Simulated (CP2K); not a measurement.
**PM6 run of AlNH4O2 (SMILES [NH2][Al]([OH])[OH])**

Aim: the vertical singlet–triplet gap of AlNH4O2 at PM6, from 2 runs. 

The calculation is run with CP2K 2026.2.

2 further runs of the same task are left out: 2 set aside as unsound or not needed.

### 1 Starting point

AlNH4O2: 8 atoms, total charge 0, spin state singlet. SMILES: `[NH2][Al]([OH])[OH]`. The shape is that of a PBE0-D4/def2-TZVP optimisation. This is one conformer, not always the lowest.

Bond lengths: N1–Al2 1.760 Å, Al2–O3 1.695 Å, Al2–O4 1.692 Å, N1–H5 1.005 Å, N1–H6 1.006 Å, O3–H7 0.954 Å, O4–H8 0.955 Å. Angles: N1–Al2–O3 123.6°, N1–Al2–O4 117.6°, O3–Al2–O4 118.8°, Al2–N1–H5 126.0°, Al2–N1–H6 123.5°, Al2–O3–H7 124.8°, Al2–O4–H8 122.2°, H5–N1–H6 110.5°.

### 2 The energy at PM6

Contents of job.inp:

```
&GLOBAL
 PROJECT_NAME job
 RUN_TYPE ENERGY
 PRINT_LEVEL MEDIUM
&END GLOBAL
&FORCE_EVAL
 METHOD Quickstep
 &DFT
  CHARGE 0
  MULTIPLICITY 1
  &QS
   METHOD PM6
   EPS_DEFAULT 1.0E-10
   &SE
    &COULOMB
     CUTOFF [angstrom] 50
     RC_RANGE [angstrom] 0
    &END COULOMB
    &EXCHANGE
     CUTOFF [angstrom] 50
     RC_RANGE [angstrom] 0
    &END EXCHANGE
   &END SE
  &END QS
  &POISSON
   PERIODIC NONE
   POISSON_SOLVER ANALYTIC
  &END POISSON
  &SCF
   SCF_GUESS ATOMIC
   EPS_SCF 1.0E-07
   MAX_SCF 40
   &OT ON
    MINIMIZER DIIS
    PRECONDITIONER FULL_ALL
   &END OT
   &OUTER_SCF
    EPS_SCF 1.0E-07
    MAX_SCF 8
   &END OUTER_SCF
  &END SCF
  &PRINT
   &MOMENTS
    PERIODIC F
    REFERENCE COM
    MAX_MOMENT 1
   &END MOMENTS
   &MO_CUBES
    NLUMO 5
    NHOMO -1
    WRITE_CUBE F
   &END MO_CUBES
   &HIRSHFELD OFF
   &END HIRSHFELD
  &END PRINT
 &END DFT
 &SUBSYS
  &CELL
   ABC [angstrom] 11.7 12.6 9.2
   PERIODIC NONE
  &END CELL
  &COORD
   SCALED T
   N    0.42217094   0.61911111   0.53168478
   Al   0.46279487   0.48536508   0.51275000
   O    0.59505983   0.44633333   0.45995652
   O    0.36347863   0.39157143   0.54964130
   H    0.47227350   0.68253175   0.51342391
   H    0.34360684   0.64221429   0.56306522
   H    0.65639316   0.49334127   0.43693478
   H    0.37948718   0.31746825   0.54170652
  &END COORD
 &END SUBSYS
&END FORCE_EVAL
```

On the command line:

```bash
$ OMP_NUM_THREADS=1 cp2k.psmp job.inp > job.out
```

Standard output:

```text
CP2K| version string:                                       CP2K version 2026.2
[...]
 GLOBAL| Method name                                                        CP2K
[...]
 GLOBAL| Run type                                                         ENERGY
[...]
                             - Atoms:                                          8
[...]
                             - Spherical basis functions:                     25
[...]
 Number of electrons:                                                         24
[...]
     1 OT DIIS     0.15E+00    0.0     0.38139843       -27.1684641189 -2.72E+01
[...]
     6 OT DIIS     0.15E+00    0.0     0.00000003       -31.9949488390 -1.02E-12
  *** SCF run converged in     6 steps ***
  Core-core repulsion energy [eV]:                           1266.77061132520475
  Core Hamiltonian energy [eV]:                             -1505.81289979629696
  Two-electron integral energy [eV]:                        -1263.16909171748898
  Electronic energy [eV]:                                   -2137.39744565504179
  Total energy [eV]:                                         -870.62683432983681
  Atomic reference energy [eV]:                               864.80576374351836
  Heat of formation [kcal/mol]:                              -134.23708732423657
[...]
 SE_DIPOLE| Moment [Debye]         -1.01215575      -1.66782350       0.28474971
 SE_DIPOLE| Derivative [a.u.]       0.00000000       0.00000000       0.00000000
 *** WARNING in qs_scf_post_se.F:140 :: Printing of MO cube files not ***
 *** implemented for Semi-Empirical method.                           ***
 ENERGY| Total FORCE_EVAL ( QS ) energy [hartree]            -31.994948839034087
[...]
```

Run time: 1.5 s. Hardware: 1 thread of Intel Xeon Platinum 8375C at 2.90GHz (Ice Lake), shared host; peak memory 0.19 GiB.

### 3 The triplet

Contents of mol.inp:

```
&GLOBAL
   PROJECT mol
   RUN_TYPE ENERGY
   PRINT_LEVEL MEDIUM
&END GLOBAL
&FORCE_EVAL
   METHOD QS
   &DFT
      MULTIPLICITY 3
      SPIN_POLARIZED T
      ! Quickstep
      &QS
         METHOD PM6
         EPS_DEFAULT 1.0E-10
         &SE
            &COULOMB
               CUTOFF [angstrom] 50
               RC_RANGE [angstrom] 0
            &END COULOMB
            &EXCHANGE
               CUTOFF [angstrom] 50
               RC_RANGE [angstrom] 0
            &END EXCHANGE
         &END SE
      &END QS
      &POISSON
         PERIODIC NONE
         POISSON_SOLVER ANALYTIC
      &END POISSON
      ! SCF settings
      &SCF
         SCF_GUESS ATOMIC
         EPS_SCF 1.0E-07
         MAX_SCF 40
         &OT
            MINIMIZER DIIS
            PRECONDITIONER FULL_ALL
         &END OT
         &OUTER_SCF
            EPS_SCF 1.0E-07
            MAX_SCF 8
         &END OUTER_SCF
      &END SCF
      ! extra output
      &PRINT
         &MOMENTS
            PERIODIC F
            REFERENCE COM
            MAX_MOMENT 1
         &END MOMENTS
         &MO_CUBES
            NLUMO 5
            NHOMO -1
            WRITE_CUBE F
         &END MO_CUBES
         &HIRSHFELD OFF
         &END HIRSHFELD
      &END PRINT
   &END DFT
   &SUBSYS
      ! box in angstrom
      &CELL
         ABC 11.7 12.6 9.2
         PERIODIC NONE
      &END CELL
      &COORD
         SCALED T
         N    0.42217094   0.61911111   0.53168478
         Al   0.46279487   0.48536508   0.51275000
         O    0.59505983   0.44633333   0.45995652
         O    0.36347863   0.39157143   0.54964130
         H    0.47227350   0.68253175   0.51342391
         H    0.34360684   0.64221429   0.56306522
         H    0.65639316   0.49334127   0.43693478
         H    0.37948718   0.31746825   0.54170652
      &END COORD
   &END SUBSYS
&END FORCE_EVAL
```

On the command line:

```bash
$ OMP_NUM_THREADS=1 cp2k.psmp mol.inp > mol.out
```

Standard output:

```text
CP2K| version string:                                       CP2K version 2026.2
[...]
 GLOBAL| Method name                                                        CP2K
[...]
 GLOBAL| Run type                                                         ENERGY
[...]
                             - Atoms:                                          8
[...]
                             - Spherical basis functions:                     25
[...]
 Number of electrons:                                                         13
[...]
     1 OT DIIS     0.15E+00    0.0     0.19093075       -27.2388771638 -2.72E+01
[...]
     9 OT DIIS     0.15E+00    0.0     0.00000004       -31.8444359647 -6.60E-12
  *** SCF run converged in     9 steps ***
  Core-core repulsion energy [eV]:                           1266.77061132520475
  Core Hamiltonian energy [eV]:                             -1478.07350352127355
  Two-electron integral energy [eV]:                        -1310.45655707072660
  Electronic energy [eV]:                                   -2133.30178205663697
  Total energy [eV]:                                         -866.53117073143187
  Atomic reference energy [eV]:                               864.80576374351836
  Heat of formation [kcal/mol]:                               -39.78883352673610
[...]
 SE_DIPOLE| Moment [Debye]         -0.56810877      -2.84220542       0.12872234
 SE_DIPOLE| Derivative [a.u.]       0.00000000       0.00000000       0.00000000
 *** WARNING in qs_scf_post_se.F:140 :: Printing of MO cube files not ***
 *** implemented for Semi-Empirical method.                           ***
 ENERGY| Total FORCE_EVAL ( QS ) energy [hartree]            -31.844435964716670
[...]
```

Run time: 2.1 s. Hardware: 1 thread of Intel Xeon Platinum 8375C at 2.90GHz (Ice Lake), shared host; peak memory 0.19 GiB.

### 4 Outcome

At PM6:

| quantity | value |
| --- | --- |
| singlet: total energy | -31.99495 Eh |
| singlet: dipole moment | 1.97 D |
| singlet: heat of formation | -134.2 kcal/mol |
| triplet: total energy | -31.84444 Eh |
| triplet: dipole moment | 2.90 D |
| triplet: heat of formation | -39.8 kcal/mol |
| vertical energy of the triplet above the singlet | 4.096 eV |

In words: At this shape the triplet lies 4.10 eV (395 kJ/mol) above the singlet.
